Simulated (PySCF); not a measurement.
# C5H10BN2+: runs on many settings, part 2 of 2

PySCF 2.14.0. Atoms count from 0. The steps go on from the part before.

## 5. J couplings: B97-D/IGLO-II in cyclohexane

Job settings and geometry (Å):

```
{"job": {"kind": "j", "xc": "B97-D", "basis": "IGLO-II", "solvent": "cyclohexane", "scf": {"conv": 1e-07, "guess": "vsap"}}, "charge": 1, "multiplicity": 1}
B      3.167954    -0.266950     0.482388
C      1.639697    -0.137136     0.254281
C      0.886704     1.028477     0.082511
N     -0.394021     0.709862    -0.093293
C     -1.513397     1.578946    -0.310468
N     -0.514390    -0.631611    -0.043820
C     -1.772675    -1.301573    -0.195235
C      0.690174    -1.159463     0.163601
H      3.630127    -1.326801     0.606084
H      3.814847     0.698471     0.521202
H      1.221924     2.047360     0.083422
H     -1.984770     1.371454    -1.272933
H     -2.256177     1.460995     0.480516
H     -1.165468     2.609498    -0.309200
H     -1.611624    -2.374320    -0.116574
H     -2.214270    -1.085934    -1.169832
H     -2.471601    -0.995873     0.585410
H      0.838206    -2.219085     0.240283
```

Method: B97-D/IGLO-II indirect spin-spin coupling, non-relativistic, IEF-PCM cyclohexane.

The log of the run:

```text
final grid: 142952 points
cycle   1  E = -324.5226197264  dE =  4.378e+00  |g| = 4.532e+00  |ddm| = 7.903e+00
cycle   2  E = -298.9152015697  dE =  2.561e+01  |g| = 1.079e+01  |ddm| = 1.082e+01
cycle   3  E = -328.7568931152  dE = -2.984e+01  |g| = 2.601e+00  |ddm| = 7.552e+00
cycle   4  E = -329.8012576017  dE = -1.044e+00  |g| = 1.552e+00  |ddm| = 3.045e+00
cycle   5  E = -330.4651917518  dE = -6.639e-01  |g| = 3.925e-01  |ddm| = 1.819e+00
cycle   6  E = -330.4953312606  dE = -3.014e-02  |g| = 1.772e-01  |ddm| = 3.855e-01
cycle   7  E = -330.5029667111  dE = -7.635e-03  |g| = 4.174e-02  |ddm| = 1.471e-01
cycle   8  E = -330.5032534618  dE = -2.868e-04  |g| = 2.171e-02  |ddm| = 4.229e-02
cycle   9  E = -330.5033599675  dE = -1.065e-04  |g| = 7.704e-03  |ddm| = 1.768e-02
cycle  10  E = -330.5033732520  dE = -1.328e-05  |g| = 2.376e-03  |ddm| = 7.002e-03
cycle  11  E = -330.5033745583  dE = -1.306e-06  |g| = 4.199e-04  |ddm| = 1.895e-03
cycle  12  E = -330.5033745861  dE = -2.783e-08  |g| = 2.322e-04  |ddm| = 3.482e-04
converged SCF energy = -330.5033745861

Indirect spin-spin couplings (Hz)
  i      j    bonds     total        FC       PSO       DSO        SD
  0 B    1 C    1     84.885    86.374    -2.002     0.236     0.277
  0 B    2 C    2      6.751     6.212     0.267    -0.020     0.292
  0 B    3 N    3     -2.399    -2.211    -0.159     0.037    -0.066
  0 B    4 C    4      0.156     0.124     0.099    -0.083     0.017
  0 B    5 N    3     -2.403    -2.215    -0.159     0.037    -0.066
  0 B    6 C    4      0.157     0.125     0.099    -0.083     0.017
  0 B    7 C    2      6.738     6.200     0.266    -0.020     0.292
  0 B    8 H    1    139.295   139.647    -1.643     0.416     0.875
  0 B    9 H    1    139.236   139.588    -1.643     0.416     0.875
  0 B   10 H    3      1.418     1.527     0.013    -0.114    -0.008
  0 B   11 H    5      0.256     0.294     0.260    -0.299     0.001
  0 B   12 H    5      0.252     0.291     0.261    -0.301     0.001
  0 B   15 H    5      0.252     0.290     0.260    -0.300     0.001
  0 B   16 H    5      0.254     0.293     0.261    -0.300     0.001
  0 B   17 H    3      1.425     1.533     0.013    -0.114    -0.008
  1 C    2 C    1     53.415    59.122    -5.989     0.282         -
  1 C    3 N    2     -0.122    -0.287     0.220    -0.010    -0.044
  1 C    4 C    3      2.064     2.184    -0.019    -0.101         -
  1 C    5 N    2     -0.131    -0.297     0.220    -0.010    -0.044
  1 C    6 C    3      2.068     2.188    -0.019    -0.101         -
  1 C    7 C    1     53.380    59.089    -5.990     0.282         -
  1 C    8 H    2      1.491     1.906    -0.410    -0.005         -
  1 C    9 H    2      1.486     1.901    -0.410    -0.005         -
  1 C   10 H    2      5.752     6.626    -0.518    -0.355         -
  1 C   11 H    4     -0.798    -0.708     0.252    -0.342         -
  1 C   12 H    4     -0.790    -0.700     0.254    -0.344         -
  1 C   13 H    4     -0.179    -0.103     0.218    -0.294         -
  1 C   14 H    4     -0.177    -0.101     0.218    -0.294         -
  1 C   15 H    4     -0.788    -0.698     0.254    -0.343         -
  1 C   16 H    4     -0.800    -0.710     0.253    -0.342         -
  1 C   17 H    2      5.769     6.643    -0.517    -0.356         -
  2 C    3 N    1    -18.861   -22.371     4.405    -0.134    -0.760
  2 C    4 C    2      2.459     2.915    -0.402    -0.055         -
  2 C    5 N    2     -6.131    -5.668     0.359    -0.005    -0.818
  2 C    6 C    3      0.752     0.888    -0.019    -0.117         -
  2 C    7 C    2     -2.182    -1.865    -0.342     0.025         -
  2 C    8 H    3      8.618     8.606     0.299    -0.287         -
  2 C    9 H    3      4.338     4.374    -0.132     0.096         -
  2 C   10 H    1    189.047   188.684    -0.705     1.068         -
  2 C   11 H    3      4.166     4.272     0.277    -0.382         -
  2 C   12 H    3      4.215     4.321     0.280    -0.385         -
  2 C   13 H    3      3.345     3.605    -0.370     0.110         -
  2 C   15 H    4      0.922     1.004     0.278    -0.359         -
  2 C   16 H    4      0.929     1.011     0.277    -0.358         -
  2 C   17 H    3      6.316     6.529     0.369    -0.582         -
  3 N    4 C    1    -13.724   -13.522     0.386    -0.122    -0.466
  3 N    5 N    1     -3.036    -1.581    -1.517     0.066    -0.005
  3 N    6 C    2     -1.499    -1.690     0.208     0.005    -0.022
  3 N    7 C    2     -6.127    -5.663     0.359    -0.005    -0.818
  3 N    8 H    4     -0.427    -0.444    -0.102     0.106     0.014
  3 N   10 H    2     -6.183    -6.909     0.587     0.087     0.053
  3 N   11 H    2      3.311     3.338    -0.002    -0.017    -0.007
  3 N   12 H    2      3.290     3.317    -0.002    -0.017    -0.008
  3 N   13 H    2     -0.069    -0.003    -0.018    -0.026    -0.021
  3 N   14 H    3     -5.300    -5.336    -0.126     0.197    -0.034
  3 N   15 H    3     -0.300    -0.327     0.036    -0.009    -0.000
  3 N   16 H    3     -0.309    -0.336     0.037    -0.010    -0.000
  3 N   17 H    3     -4.415    -4.451    -0.155     0.240    -0.049
  4 C    5 N    2     -1.503    -1.694     0.208     0.005    -0.022
  4 C    6 C    3      1.959     1.940     0.004     0.016         -
  4 C    7 C    3      0.751     0.887    -0.019    -0.117         -
  4 C    8 H    5      0.349     0.366     0.219    -0.236         -
  4 C   10 H    3      1.958     2.037    -0.019    -0.060         -
  4 C   11 H    1    130.130   129.159     0.181     0.790         -
  4 C   12 H    1    130.069   129.098     0.181     0.790         -
  4 C   13 H    1    131.581   130.679     0.139     0.763         -
  4 C   14 H    4      0.643     0.659     0.359    -0.375         -
  4 C   15 H    4      0.418     0.404    -0.139     0.152         -
  4 C   16 H    4      0.413     0.400    -0.137     0.150         -
  4 C   17 H    4      0.659     0.725     0.381    -0.447         -
  5 N    6 C    1    -13.727   -13.526     0.387    -0.122    -0.466
  5 N    7 C    1    -18.849   -22.360     4.405    -0.134    -0.760
  5 N    9 H    4     -0.429    -0.446    -0.102     0.106     0.014
  5 N   10 H    3     -4.421    -4.457    -0.155     0.240    -0.049
  5 N   11 H    3     -0.315    -0.341     0.037    -0.010    -0.000
  5 N   12 H    3     -0.302    -0.329     0.037    -0.009    -0.000
  5 N   13 H    3     -5.304    -5.340    -0.126     0.196    -0.034
  5 N   14 H    2     -0.060     0.005    -0.018    -0.027    -0.021
  5 N   15 H    2      3.284     3.311    -0.003    -0.016    -0.008
  5 N   16 H    2      3.312     3.338    -0.002    -0.017    -0.007
  5 N   17 H    2     -6.174    -6.901     0.588     0.086     0.053
  6 C    7 C    2      2.471     2.927    -0.401    -0.055         -
  6 C    9 H    5      0.349     0.366     0.219    -0.236         -
  6 C   10 H    4      0.660     0.726     0.381    -0.447         -
  6 C   11 H    4      0.413     0.400    -0.137     0.150         -
  6 C   12 H    4      0.419     0.405    -0.140     0.153         -
  6 C   13 H    4      0.643     0.658     0.359    -0.375         -
  6 C   14 H    1    131.538   130.635     0.139     0.764         -
  6 C   15 H    1    130.131   129.160     0.181     0.790         -
  6 C   16 H    1    130.042   129.071     0.181     0.790         -
  6 C   17 H    3      1.967     2.046    -0.019    -0.060         -
  7 C    8 H    3      4.355     4.391    -0.133     0.097         -
  7 C    9 H    3      8.620     8.609     0.299    -0.287         -
  7 C   10 H    3      6.314     6.527     0.369    -0.582         -
  7 C   11 H    4      0.928     1.010     0.277    -0.358         -
  7 C   12 H    4      0.919     1.000     0.278    -0.359         -
  7 C   14 H    3      3.358     3.618    -0.372     0.112         -
  7 C   15 H    3      4.196     4.302     0.279    -0.385         -
  7 C   16 H    3      4.185     4.290     0.277    -0.383         -
  7 C   17 H    1    189.125   188.761    -0.705     1.069         -
  8 H    9 H    2     -1.171    -0.863     1.960    -2.268         -
 10 H   11 H    4     -1.374    -1.235     1.065    -1.203         -
 10 H   12 H    4     -1.364    -1.225     1.068    -1.207         -
 10 H   14 H    5      0.816     0.967     1.505    -1.656         -
 10 H   15 H    5     -0.901    -0.772     1.219    -1.349         -
 10 H   16 H    5     -0.906    -0.776     1.215    -1.345         -
 11 H   12 H    2    -14.695   -14.606     2.253    -2.342         -
 11 H   13 H    2    -15.966   -15.829     2.258    -2.395         -
 11 H   15 H    5     -0.227    -0.388    -1.913     2.074         -
 11 H   17 H    5     -0.904    -0.775     1.215    -1.345         -
 12 H   13 H    2    -15.962   -15.825     2.259    -2.396         -
 12 H   16 H    5     -0.229    -0.391    -1.917     2.078         -
 12 H   17 H    5     -0.899    -0.770     1.218    -1.347         -
 13 H   17 H    5      0.817     0.968     1.505    -1.656         -
 14 H   15 H    2    -15.962   -15.825     2.260    -2.396         -
 14 H   16 H    2    -15.969   -15.832     2.259    -2.396         -
 15 H   16 H    2    -14.711   -14.621     2.252    -2.341         -
 15 H   17 H    4     -1.365    -1.227     1.068    -1.207         -
 16 H   17 H    4     -1.373    -1.234     1.064    -1.203         -
```

It took 27 s on 1 thread of Intel Xeon 6975P-C, shared host; peak memory 0.86 GiB.

A choice of the couplings up to four bonds, sorted by the number of bonds, with means over like pairs; isotopes 11B, 13C, 1H, 15N:

```csv
pair,bonds,J (Hz),Fermi contact (Hz),dihedral (°)
C2–H10,1,189.1,188.7,–
B0–H8,1,139.3,139.6,–
C4–H11,1,130.6,129.6,–
B0–C1,1,84.9,86.4,–
C1–C2,1,53.4,59.1,–
C2–N3,1,-18.9,-22.4,–
N3–C4,1,-13.7,-13.5,–
N3–N5,1,-3.0,-1.6,–
H11–H12,2,-15.5,-15.4,–
B0–C2,2,6.7,6.2,–
N3–H10,2,-6.2,-6.9,–
C2–N5,2,-6.1,-5.7,–
C1–H10,2,5.8,6.6,–
C2–C4,2,2.5,2.9,–
C2–C7,2,-2.2,-1.9,–
N3–H11,2,2.2,2.2,–
N3–C6,2,-1.5,-1.7,–
C2–H8,3,6.5,6.5,–
C2–H17,3,6.3,6.5,-180
N3–H17,3,-4.4,-4.5,180
C2–H11,3,3.9,4.1,–
B0–N3,3,-2.4,-2.2,180
C1–C4,3,2.1,2.2,-180
N3–H14,3,-2.0,-2.0,–
C4–C6,3,2.0,1.9,0
C4–H10,3,2.0,2.0,0
```

Means hide unlike values in this fixed geometry: C2–H8 from 4.3 to 8.6 Hz; N3–H14 from -5.3 to -0.3 Hz. They hold only if the pairs exchange fast.

The spin-dipole term was solved for some atoms only; pairs without it lack that part.

Quadrupole couplings from the field gradients of the same density:

```csv
atom,isotope,eQq/h (MHz),η
B0,11B,5.741,0.18
N5,14N,-3.733,0.94
N3,14N,-3.733,0.94
```

Shifts (PBE0/pcSseg-1, unscaled) and these couplings together give the proton spectrum at 400 MHz below. Couplings to quadrupolar nuclei are left out.

¹H NMR δ 8.51 (s, 2H), 7.51 (br, 2H), 4.31 (s, 6H).

## 6. Nuclear shieldings: B97-D/6-31G*

Same as in step 5 but for these lines:

```diff
@@ -1,2 +1,2 @@
-{"job": {"kind": "j", "xc": "B97-D", "basis": "IGLO-II", "solvent": "cyclohexane", "scf": {"conv": 1e-07, "guess": "vsap"}}, "charge": 1, "multiplicity": 1}
+{"job": {"kind": "nmr", "xc": "B97-D", "basis": "6-31G*", "pop": false}, "charge": 1, "multiplicity": 1}
 B      3.167954    -0.266950     0.482388
```

Level: GIAO B97-D/6-31G* NMR shielding, non-relativistic, gas phase.

The log of the run:

```text
coarse grid: 14840 points
cycle   1  E = -330.3565721869  dE =  1.302e+00  |g| = 6.402e-01  |ddm| = 4.149e+00
cycle   2  E = -329.9404851317  dE =  4.161e-01  |g| = 1.453e+00  |ddm| = 2.147e+00
cycle   3  E = -330.4628388569  dE = -5.224e-01  |g| = 1.483e-01  |ddm| = 1.522e+00
cycle   4  E = -330.4666794532  dE = -3.841e-03  |g| = 9.230e-02  |ddm| = 2.104e-01
cycle   5  E = -330.4686892759  dE = -2.010e-03  |g| = 2.441e-02  |ddm| = 9.207e-02
cycle   6  E = -330.4688287471  dE = -1.395e-04  |g| = 6.558e-03  |ddm| = 2.561e-02
cycle   7  E = -330.4688402897  dE = -1.154e-05  |g| = 1.276e-03  |ddm| = 7.535e-03
cycle   8  E = -330.4688407782  dE = -4.886e-07  |g| = 2.245e-04  |ddm| = 1.913e-03
final grid: 142952 points
cycle   9  E = -330.3766684979  dE = -8.164e-05  |g| = 4.987e-03  |ddm| = 4.475e-02
cycle  10  E = -330.3766545752  dE =  1.392e-05  |g| = 8.651e-03  |ddm| = 1.399e-02
cycle  11  E = -330.3766747442  dE = -2.017e-05  |g| = 2.330e-03  |ddm| = 1.015e-02
cycle  12  E = -330.3766760199  dE = -1.276e-06  |g| = 5.679e-04  |ddm| = 2.381e-03
cycle  13  E = -330.3766760974  dE = -7.746e-08  |g| = 1.364e-04  |ddm| = 5.853e-04
cycle  14  E = -330.3766761018  dE = -4.416e-09  |g| = 4.184e-05  |ddm| = 1.573e-04
cycle  15  E = -330.3766761022  dE = -4.352e-10  |g| = 1.055e-05  |ddm| = 5.691e-05
converged SCF energy = -330.3766761022

GIAO shielding tensors (ppm)
atom      isotropic    diamagn.    paramagn.     s11        s22        s33       span
  0 B       50.455     199.978    -149.524     -5.340     19.565    137.140    142.480
  1 C       74.798     249.177    -174.379     12.513     36.815    175.065    162.552
  2 C       56.890     262.214    -205.325     -5.034     46.231    129.472    134.506
  3 N       73.149     325.296    -252.147     -2.840     85.200    137.087    139.926
  4 C      157.393     249.540     -92.147    139.173    142.276    190.729     51.556
  5 N       73.139     325.306    -252.167     -2.869     85.241    137.045    139.914
  6 C      157.406     249.539     -92.133    139.168    142.304    190.745     51.577
  7 C       56.859     262.219    -205.360     -5.105     46.276    129.406    134.511
  8 H       25.111      29.748      -4.638     20.671     27.030     27.632      6.961
  9 H       25.112      29.748      -4.636     20.675     27.032     27.630      6.955
 10 H       24.535      30.778      -6.243     21.644     24.606     27.354      5.709
 11 H       28.460      29.687      -1.227     24.062     27.161     34.156     10.094
 12 H       28.457      29.684      -1.227     24.053     27.188     34.131     10.078
 13 H       28.159      28.840      -0.681     23.071     27.875     33.531     10.460
 14 H       28.162      28.851      -0.689     23.067     27.885     33.534     10.467
 15 H       28.459      29.685      -1.226     24.061     27.179     34.138     10.077
 16 H       28.461      29.687      -1.226     24.063     27.165     34.155     10.092
 17 H       24.534      30.788      -6.254     21.644     24.601     27.357      5.714
```

It took 18 s on 1 thread of Intel Xeon 6975P-C, shared host; peak memory 0.67 GiB.

In short: σ C2 56.9, C1 74.8, C4 157.4, B0 50.5, H10 24.53, H8 25.11 ppm (means over like atoms).

## 7. Summary of results

What follows sums up all 2 parts.

| quantity | value |
| --- | --- |
| ¹³C shifts against TMS (PBE0/pcSseg-1, means over atoms taken as alike) | 155.8, 132.7, 36.0 ppm |
| ¹H shifts against TMS (PBE0/pcSseg-1, means over atoms taken as alike) | 8.51, 7.51, 4.31 ppm |
| ¹¹B shifts against BF3·OEt2 (PBE0/pcSseg-1) | 71.0 ppm |
| ¹⁵N shifts against NH3 (PBE0/pcSseg-1, means over atoms taken as alike) | 223.0 ppm |
| lowest singlet (PBE0/def2-SVPD) | 5.66 eV (219 nm), f = 0.000 |
| brightest single state of those computed | state 3, 6.19 eV, f = 0.230 |
| lowest triplet | 4.65 eV |
| largest coupling of the table (B97-D/IGLO-II) | ¹J(C,H) C2–H10, 189.1 Hz (mean over like pairs) |

What this shows: Single values in the summary come from the first sound run of each kind (PBE0/pcSseg-1; PBE0/def2-SVPD; B97-D/IGLO-II), which need not be the best level. NICS(1)zz of -27 ppm above the planar ring from C1 marks a diatropic (aromatic) ring current. The first singlet state (HOMO−2→LUMO 0.99) lies at 5.66 eV and is dark; of the 6 states computed, the strongest absorption comes from state 3 at 6.19 eV (the last state computed absorbs too, and its partners may lie past the list). The lowest triplet lies 1.01 eV below the lowest singlet (triplets in Tamm-Dancoff, singlets in full TDDFT). In the run at B97-D/IGLO-II, the largest coupling of the table is C2–H10 (mean over like pairs), 189.1 Hz, of which the Fermi-contact term gives 188.7 Hz.
